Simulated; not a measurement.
# ReB: further runs on a relaxed guess

Method: DFT PBE, scalar-relativistic, plane waves, PAW.

**1. The structure to begin with**

Symmetry: P4/mmm, No. 123, tetragonal system. The conventional cell has a = 2.839 Å, b = 2.839 Å, c = 5.892 Å, α = 90.00°, β = 90.00°, γ = 90.00°. Around Re (site symmetry 4mm) lie 4 B at 2.20 Å. B (site symmetry mmm) is surrounded by 4 B at 2.01 Å and 4 Re at 2.20 Å.

Coordinates:

```
Re B
1.0
     2.83891    0.00000    0.00000
     0.00000    2.83891    0.00000
     0.00000    0.00000    5.89162
Re B
2 2
Direct
  0.50000 0.50000 0.21473
  0.50000 0.50000 0.78527
  0.00000 0.50000 0.50000
  0.50000 0.00000 0.50000
```

It is the end of an earlier relaxation with the same method, starting from a generated guess, and another structure or a mixture of phases may lie lower. At a tolerance of 0.05 Å it has space group P4/mmm (No. 123); it has 11.87 Å³/atom, an uncorrected energy of +0.64 eV/atom over the elements.

**2. Electronic structure at the relaxed geometry**

input.yaml reads:

```yaml
crystal:
  lattice:
    - [2.8389097328, 0.0, 0.0]
    - [0.0, 2.8389097328, 0.0]
    - [0.0, 0.0, 5.891618787]
  atoms:
    - { symbol: Re, position: [0.5, 0.5, 0.2147299195] }
    - { symbol: Re, position: [0.5, 0.5, 0.7852700805] }
    - { symbol: B, position: [0.0, 0.5, 0.5] }
    - { symbol: B, position: [0.5, 0.0, 0.5] }
basis:
  ecutwfc: 420
kpoints:
  mp_grid: { grid: [16, 16, 8] }
  band_path:
    path:
      - [[0.0, 0.0, 0.0], [0.0, 0.5, 0.0], [0.5, 0.5, 0.0], [0.0, 0.0, 0.0], [0.0, 0.0, 0.5], [0.0, 0.5, 0.5], [0.5, 0.5, 0.5], [0.0, 0.0, 0.5]]
      - [[0.0, 0.5, 0.0], [0.0, 0.5, 0.5]]
      - [[0.5, 0.5, 0.0], [0.5, 0.5, 0.5]]
    npoints: 14
hamiltonian:
  xc: pbe
scf:
  occupations: { method: gaussian, width: 0.1 }
  n_extra_bands: 10
output:
  forces: true
  stress: true
  eigenvalues: true
  populations: true
  dos: { projected: true, de: 0.02, nscf_kmesh: { grid: [20, 20, 10] } }
  bader: true
  write_density: true
  write_potential: true
  elf: true
  volumetric_format: npy
```

Started as:

```
> dft run input.yaml --threads 1 --pin off --max-ram 2560MiB --backend cpu --events-out ev --progress --plain --runs-dir out
```

**Question.** How long does this run take on 1 thread of Intel Xeon at 2.70GHz, shared host, and how much memory does it need?

About 89 s, with a peak of 0.59 GiB.
